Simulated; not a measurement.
# PtSe (Fm-3m): further runs

Aim: see how the results for PtSe move with the level of theory and the settings. Levels: HSE03, HSEsol, PBE0. Tasks: relaxation of cell and atoms, single point.

Program: an electronic-structure code. These are calculated values, not measurements. Logs are shortened: lines on timing, memory, paths and dates and some standing lists are left out, and cuts for length are marked.

## Step 1: The structure

Symmetry: Fm-3m, No. 225, cubic system. Conventional cell: a = 5.597 Å, b = 5.597 Å, c = 5.597 Å, α = 90.00°, β = 90.00°, γ = 90.00°. Around Pt (site symmetry m-3m) lie 6 Se at 2.80 Å. Around Se (site symmetry m-3m) lie 6 Pt at 2.80 Å.

The cell comes from a database or a generator and needn't be the stable form of this composition.

## Step 2: Relaxation of cell and atoms, HSE03

Contents of input.yaml:

```yaml
crystal:
  lattice:
    - [0.0, 2.79841113, 2.79841113]
    - [2.79841113, 0.0, 2.79841113]
    - [2.79841113, 2.79841113, 0.0]
  atoms:
    - { symbol: Pt, position: [0.5, 0.5, 0.5] }
    - { symbol: Se, position: [0.0, 0.0, 0.0] }
hamiltonian:
  xc: { exchange: pbe, correlation: pbe, exx: { coeff: 0.25, omega: 0.3 } }
  pseudopotentials: { kind: paw }
kpoints:
  mp_grid: { grid: [4, 4, 4] }
scf:
  occupations: { method: fermi_dirac, width: 0.05 }
output:
  forces: true
  stress: true
  eigenvalues: true
relax:
  f_tol: 0.01
  max_steps: 40
  cell: { stress_tol: 0.05 }
```

Potentials or basis: built-in PAW.

Run with:

```console
dft run input.yaml --threads 2 --pin off --max-ram 5632MiB --backend cpu --events-out ev --progress --plain --runs-dir out
```

What it wrote:

```text
Warning: RAYON_NUM_THREADS=2 ignored (pool sized by the plan → 2); use --threads N
Engine: dft, x86_64-unknown-linux-gnu
Pseudopotentials: kind: paw
Pseudopotential: Pt, paw, valence charge 18, recommended cutoff 420 eV (normal), Pt.paw
Pseudopotential: Se, paw, valence charge 16, recommended cutoff 420 eV (normal), Se.paw
Functional definition: unnamed
  parameter a_1 = 0.25
  parameter omega_1 = 0.3/angstrom
  exchange = pbe_x + (-a_1)*pbe_x_sr(omega_1) + a_1*exact_x_sr(omega_1)
  correlation = pbe_c
Crystal: 2 atoms, lattice volume = 43.829 Å³
Basis set: ecut = 420 eV, 869 PW (Γ), exchange–correlation on 54×54×54 points (8 copies of the dense FFT grid, shifted against one another)
Bands: 21, of which v1, the nominal top of the filled ones, is band 17 counted from 1 (16 counted from 0)
Symmetry: 48 space group operations
Space group: Fm-3m (ITA 225), of the structure as read, at distance tolerance 3.5e-5 Å
k-points: 8 of 64
Non-local potential: Pt, projectors of the file, l = 0: 3, l = 1: 2, l = 2: 2, l = 3: 1
Non-local potential: Se, projectors of the file, l = 0: 2, l = 1: 2, l = 2: 3, l = 3: 1
PAW form: soft (Blöchl's): semilocal exchange-correlation on the pseudo side does not see the compensation charge
PAW frozen core: Pt, regenerated for the run's functional, and the local potential with it (the file was generated under x = pbe(κ = 0.804, μ = 0.2195149727645171), c = pbe(β = 0.06672455060314922))
PAW frozen core: Se, regenerated for the run's functional, and the local potential with it (the file was generated under x = pbe(κ = 0.804, μ = 0.2195149727645171), c = pbe(β = 0.06672455060314922))
PAW one-centre angular grid: Pt, 590 points (default); XC on 64 Gauss nodes
PAW one-centre angular grid: Se, 590 points (default); XC on 64 Gauss nodes
Initial density: superposition of atomic densities (neutral atoms: chi_scale 0, normalization atom), corrected by the library's trained network
Initial wavefunctions: pseudopotential atomic-orbital guess
Functional: x = pbe(κ = 0.804, μ = 0.2195149727645171), c = pbe(β = 0.06672455060314922), warm-up for x = pbe(κ = 0.804, μ = 0.2195149727645171) + 0.25 (exact − pbe) at short range (hse, ω = 0.3 Å⁻¹), c = pbe(β = 0.06672455060314922)
SCF iter   1: F=—  HF=-17991.637764 eV  |F-HF|=—  |Δ(HF+E_count)|=         —  Δρ=7.76e-3  dr2=2.85e-2  ethr=1.77e-3  ⟨swp⟩=7.8  Hψ=662  notcnv=0
preconditioner: auto → none  [insulator: Δε(μ)=0.202 eV  Ē_g=8.576 eV  σ=0.050 eV  W_gap=0.51  n_scr=14 (ndim 8)  ℏωp=22.4 eV  f_vac=0.015  D(μ)=6.51/eV (n_scr^D=112)]
SCF iter   2: F=—  HF=-17991.639561 eV  |F-HF|=—  |Δ(HF+E_count)|=   1.80e-3  Δρ=7.33e-3  dr2=4.21e-2  ethr=8.38e-5  ⟨swp⟩=3.9  Hψ=444  notcnv=0
preconditioner: auto → Kerker (q_TF=auto, 2.615 Å⁻¹)  [metal: Δε(μ)=0.095 eV  Ē_g=8.857 eV  σ=0.050 eV  W_gap=0.40  n_scr=14 (ndim 8)  ℏωp=22.4 eV  f_vac=0.015  D(μ)=5.82/eV (n_scr^D=88)]
iter 3 solved again at ethr=2.23e-6 eV; its pass at ethr=8.38e-5 eV (dr2=7.59e-4 eV) is discarded
[... 239 lines left out ...]
hybrid outer 2: dexx = +9.694e-10 eV, tail = 3.47e-11 eV, Δε = 2.24e-4 eV (about 6.66e-6 eV left of the loop's levels)
relax step   6: F+E_penalty+E_count = -17995.54434425 eV  Δ(F+E_penalty+E_count) = +2.180e-3 eV  max|allowed force component| = 3.964e-29 eV/Å  Δτ_max = 0.0000 Å  P = -0.001 GPa  Ω = 36.039 Å³  stress off target by 8.02e-4 GPa  SCF on the basis re-selected at this cell (its energy is not comparable with the rows above)  (10 SCF iters)
basis re-selected at this cell: Δ(F+E_penalty+E_count) = +2.180e-3 eV, ΔP = +0.000 GPa vs the last step (what re-selecting the basis moved, of the pressure what is left beyond the Pulay correction that the steps carried, after the strain that the cell walked since its last selection, with what the two solves' SCF thresholds leave and, on support functions, any second-order correction that the steps lacked; it is no measure of the basis error at this ecutwfc). The dense FFT grid was sized anew with the basis: this SCF ran on 25×25×25 points, the steps before it on 27×27×27, so part of this shift can come from that change (see relax.cell in the input reference). This SCF's stress stands 8.02e-4 GPa from its target on what of the cell is left free (relax.cell.stress_tol is 5.00e-2 GPa) and its largest allowed force component is 3.96e-29 eV/Å (relax.f_tol is 1.00e-2 eV/Å): within both
hybrid SCF converged: 2 outer / 10 inner (+0 warm-up), last move |dexx| = 9.69e-10 eV, tail = 3.47e-11 eV
Stability not checked: this state was not tested for a lower state beside it, because the functional holds exact exchange (a hybrid, or Hartree-Fock), whose exchange loop this test does not read (fock_operator; see scf.lower_state_search)
Free energy (F): -17995.544344 eV
Frozen-core exchange: fock
Harris-Foulkes:  -17995.544344 eV  (|F-HF|=0.00e0)
Internal energy: -17995.511479 eV  (E = F + TS)
E sigma→0 (E₀):  -17995.527911 eV
Entropy (-TS):   -0.032866 eV (-16.433 meV/atom)
Fermi energy:    16.109302 eV
--- Per-component energies (eV) ---
  E_band       = -609.828643
  E_kinetic    = 757.497361
  E_local      = -3806.044830  (includes V_loc(G=0)·N_el)
  E_nonlocal   = -390.603798
  E_hartree    = 1695.291796
  E_xc         = -295.974988
  E_vxc        = -321.499164  (∫ρ·V_xc dr)
  E_exx        = -126.205795  (= α·E_x^exact, valence–valence)
  E_paw        = -11313.019106  (= ΣΔE_a)
  E_vpaw       = 12.650160  (= ΣTr[D̂ρ^β])
  E_aug_tail   = -0.000347  (compensation charges beyond the density's cutoff)
  E_ewald      = -4513.349057
  E_core_change = -3.102715  (= ΣΔE_core)
  E_smearing   = -0.032866  (= −TS)
  E_closure    = 0.000000  (closes the sum)
  Σ components = -17995.544344   (vs F -17995.544344, Δ=3.64e-12)
--- Forces (eV/Å), atoms counted from 1 ---
  atom   1  Pt     0.00000000     0.00000000    -0.00000000
  atom   2  Se    -0.00000000     0.00000000     0.00000000
  max |Σ_I F_I| component: 7.22e-29 eV/Å
--- Stress (GPa, compression-positive) ---
       -0.000802       0.000000      -0.000000
        0.000000      -0.000802       0.000000
        0.000000       0.000000      -0.000802
  P = ⅓ Tr σ = -0.0008 GPa (-0.008 kbar)
--- Band table (eV; the first three rows and the last of 8) ---
  k-point 0: bands = ["-86.4515", "-39.4309", "-39.4309", "-39.4309", "-36.7660", "-36.7660", "-36.7591", "-36.7591", "-36.7591", "-0.9350", "11.7648", "11.7648", "11.7648", "12.2118", "12.2118", "14.2855", "14.2855", "14.2855", "18.0274", "26.2219", "28.2325"]
  k-point 1: bands = ["-86.4515", "-39.4379", "-39.4339", "-39.4339", "-36.7636", "-36.7636", "-36.7586", "-36.7586", "-36.7586", "-0.1570", "9.5966", "10.4404", "10.4404", "12.3150", "12.3150", "13.1963", "16.9264", "16.9264", "20.9382", "24.2379", "25.4499"]
  k-point 2: bands = ["-86.4515", "-39.4449", "-39.4370", "-39.4370", "-36.7611", "-36.7611", "-36.7582", "-36.7582", "-36.7582", "0.9355", "7.2321", "9.5728", "9.5728", "12.8863", "12.8863", "13.5126", "19.2706", "19.2706", "19.6010", "22.6827", "22.6827"]
  k-point 7: bands = ["-86.4515", "-39.4393", "-39.4393", "-39.4389", "-36.7661", "-36.7625", "-36.7584", "-36.7584", "-36.7576", "0.8861", "9.4230", "9.8330", "9.8330", "13.2085", "13.3616", "13.3616", "14.0406", "14.3110", "21.8508", "24.4438", "25.2580"]
--- Relaxed structure (5 steps of the walk, 5 accepted, 1 SCFs on fresh bases) ---
  F+E_penalty+E_count = -17995.54434425 eV   max|allowed force component| = 3.964e-29 eV/Å   (the final SCF, on the basis selected at the relaxed cell)
  cell:  # Å, volume = 36.0388 Å³
    - [-1.6795834777150246e-33, 2.621683067785902, 2.621683067785902]
    - [2.621683067785902, 1.5475063222178613e-34, 2.621683067785902]
    - [2.621683067785902, 2.621683067785902, -5.6049092361851485e-34]
  atoms:
    - { symbol: Pt, position: [0.5, 0.5, 0.5] }
    - { symbol: Se, position: [1.2846822938138846e-33, -1.1929192728271857e-33, -1.3764453148006174e-33] }
```

Wall time 52 s (2 threads of Intel Xeon Platinum 8223CL at 3.00GHz (Skylake/Cascade Lake), shared host); peak memory 0.8 GiB.

What came out:

- Free energy: -17995.5443 eV
- Relaxed volume: 18.02 Å³/atom
- Relaxed cell: a = 3.708 Å, b = 3.708 Å, c = 3.708 Å, α = 60.00°, β = 60.00°, γ = 60.00°
- Space group after relaxing (to 0.05 Å): Fm-3m (No. 225)
- Energy gained by relaxing: 240.1 meV/atom
- Ionic steps: 6
- Pressure after relaxing: 0.0 GPa
- Band gap on the k mesh: none (metal or under the smearing width)

The path:
```csv
step,energy change (eV),largest force (eV/Å),volume (Å³)
1,0.0000,0.0000,43.83
2,-0.4511,0.0000,37.73
3,-0.4727,0.0000,35.15
4,-0.4824,0.0000,36.07
5,-0.4824,0.0000,36.04
6,-0.4802,0.0000,36.04
```

Final structure:
```cif
data_structure
_symmetry_space_group_name_H-M 'P 1'
_symmetry_Int_Tables_number 1
_cell_length_a 3.7076
_cell_length_b 3.7076
_cell_length_c 3.7076
_cell_angle_alpha 60.000
_cell_angle_beta 60.000
_cell_angle_gamma 60.000
_cell_volume 36.04
loop_
_atom_site_label
_atom_site_type_symbol
_atom_site_fract_x
_atom_site_fract_y
_atom_site_fract_z
_atom_site_occupancy
Pt1 Pt 0.50000 0.50000 0.50000 1
Se1 Se 0.00000 0.00000 0.00000 1
```

Levels at points of the mesh, in eV from the Fermi level:
```tsv
k point	band 13	band 14	band 15	band 16	band 17	band 18	band 19	band 20	band 21
(0.00, 0.00, 0.00)	-4.34	-3.90	-3.90	-1.82	-1.82	-1.82	1.92	10.11	12.12
(0.00, 0.00, -0.50)	-6.54	-3.22	-3.22	-2.60	3.16	3.16	3.49	6.57	6.57
(0.00, -0.50, -0.50)	-3.78	-3.78	-3.37	-2.90	-2.90	-1.55	0.31	8.87	12.33
```

Caveat: the k mesh is coarse (spacing up to 0.49 Å⁻¹), so the values aren't converged, least of all with exact exchange; the volume moved by over 15 %; the plane-wave basis is chosen anew once the cell has moved, so the energies of steps on either side of that aren't comparable; the PAW data sets come from PBE, with cores solved anew for the run's functional, which leaves a small shift of forces and pressure.

## Step 3: Relaxation of cell and atoms, HSEsol

input.yaml: that of step 2 with these lines changed.

```diff
@@ -9,3 +9,6 @@
 hamiltonian:
-  xc: { exchange: pbe, correlation: pbe, exx: { coeff: 0.25, omega: 0.3 } }
+  xc:
+    exchange: hjs_pbesol
+    correlation: pbesol
+    exx: { coeff: 0.25, omega: 0.207 }
   pseudopotentials: { kind: paw }
```

Potentials or basis: built-in PAW.

Run with:

```console
dft run input.yaml --threads 2 --pin off --max-ram 5632MiB --backend cpu --events-out ev --progress --plain --runs-dir out
```

Wall time 50 s (2 threads of Intel Xeon Platinum 8223CL at 3.00GHz (Skylake/Cascade Lake), shared host); peak memory 0.8 GiB.

It converged, with:

* Free energy: -17859.9626 eV
* Relaxed volume: 17.47 Å³/atom
* Relaxed cell: a = 3.669 Å, b = 3.669 Å, c = 3.669 Å, α = 60.00°, β = 60.00°, γ = 60.00°
* Space group after relaxing (to 0.05 Å): Fm-3m (No. 225)
* Energy gained by relaxing: 340.8 meV/atom
* Ionic steps: 6
* Pressure after relaxing: 0.0 GPa
* Band gap on the k mesh: none (metal or under the smearing width)

The path:
```csv
step,energy change (eV),largest force (eV/Å),volume (Å³)
1,0.0000,0.0000,43.83
2,-0.5897,0.0000,37.73
3,-0.6228,0.0000,32.97
4,-0.6838,0.0000,35.06
5,-0.6841,0.0000,34.93
6,-0.6816,0.0000,34.93
```

Final structure:
```
CELL_PARAMETERS angstrom
0.00000 2.59462 2.59462
2.59462 0.00000 2.59462
2.59462 2.59462 0.00000
ATOMIC_POSITIONS crystal
Pt 0.50000 0.50000 0.50000
Se 0.00000 0.00000 0.00000
```

Levels at points of the mesh, in eV from the Fermi level:
| k point | band 13 | band 14 | band 15 | band 16 | band 17 | band 18 | band 19 | band 20 | band 21 |
| --- | --- | --- | --- | --- | --- | --- | --- | --- | --- |
| (0.00, 0.00, 0.00) | -4.67 | -4.17 | -4.17 | -1.90 | -1.90 | -1.90 | 2.17 | 10.07 | 12.44 |
| (0.00, 0.00, -0.50) | -6.93 | -3.46 | -3.46 | -2.79 | 3.45 | 3.45 | 3.50 | 6.67 | 6.67 |
| (0.00, -0.50, -0.50) | -4.01 | -4.01 | -3.65 | -3.12 | -3.12 | -1.59 | 0.42 | 9.11 | 12.65 |

Caveat: the k mesh is coarse (spacing up to 0.49 Å⁻¹), so the values aren't converged, least of all with exact exchange; the volume moved by over 15 %; the plane-wave basis is chosen anew once the cell has moved, so the energies of steps on either side of that aren't comparable; the PAW data sets come from PBE, with cores solved anew for the run's functional, which leaves a small shift of forces and pressure.

## Step 4: Single point, PBE0

input.yaml: that of step 3 with these lines changed.

```diff
@@ -9,6 +9,3 @@
 hamiltonian:
-  xc:
-    exchange: hjs_pbesol
-    correlation: pbesol
-    exx: { coeff: 0.25, omega: 0.207 }
+  xc: pbe0
   pseudopotentials: { kind: paw }
@@ -22,5 +19 @@
   eigenvalues: true
-relax:
-  f_tol: 0.01
-  max_steps: 40
-  cell: { stress_tol: 0.05 }
```

Run with:

```console
dft run input.yaml --threads 2 --pin off --max-ram 5632MiB --backend cpu --events-out ev --progress --plain --runs-dir out
```

Wall time 8.9 s (2 threads of Arm Neoverse V2, shared host); peak memory 0.71 GiB.

The run converged. Its results:

* Free energy: -17992.0490 eV
* Pressure: -16.0 GPa
* Band gap on the k mesh: none (metal or under the smearing width)

Levels at points of the mesh, in eV from the Fermi level:
```csv
k point,band 14,band 15,band 16,band 17,band 18,band 19,band 20,band 21
"(0.00, 0.00, 0.00)",-3.08,-3.08,-1.73,-1.73,-1.73,1.32,11.12,12.00
"(0.00, 0.00, -0.50)",-2.84,-2.84,-2.41,2.89,2.89,4.27,7.32,7.32
"(0.00, -0.50, -0.50)",-3.26,-2.65,-2.63,-2.63,-1.68,0.77,8.99,11.57
```

Caveat: the k mesh is coarse (spacing up to 0.49 Å⁻¹), so the values aren't converged, least of all with exact exchange; so large a pressure means that the cell lies far from this level's equilibrium, or that cutoff or potentials fall short; the PAW data sets come from PBE, with cores solved anew for the run's functional, which leaves a small shift of forces and pressure; the thresholds are loose for stress. The run has no spin-orbit coupling, so splittings on Pt are missing.

## Step 5: Summary

```tsv
task	level	cell	gap on the mesh (eV)	pressure (GPa)	relaxed volume (Å³/atom)
relaxation of cell and atoms	HSE03	relaxed	none	0.0	18.02
relaxation of cell and atoms	HSEsol	relaxed	none	0.0	17.47
single point	PBE0	as given	none	-16.0	-
```

Alike in all rows: potentials or basis built-in PAW; no spin polarisation; k mesh 4 × 4 × 4; cutoff (eV) 420; smearing fermi-dirac 0.05 eV; the mesh is coarse, so values aren't converged.

Caveats: all runs use coarse meshes; the PAW data sets come from PBE, with cores solved anew for the run's functional, which leaves a small shift of forces and pressure; the volume moved by over 15 % (some runs); the plane-wave basis is chosen anew once the cell has moved, so the energies of steps on either side of that aren't comparable (some runs); so large a pressure means that the cell lies far from this level's equilibrium, or that cutoff or potentials fall short (some runs); the thresholds are loose for stress (some runs).

Total energies depend on the potentials used, so only differences within one code and one set of settings carry meaning.
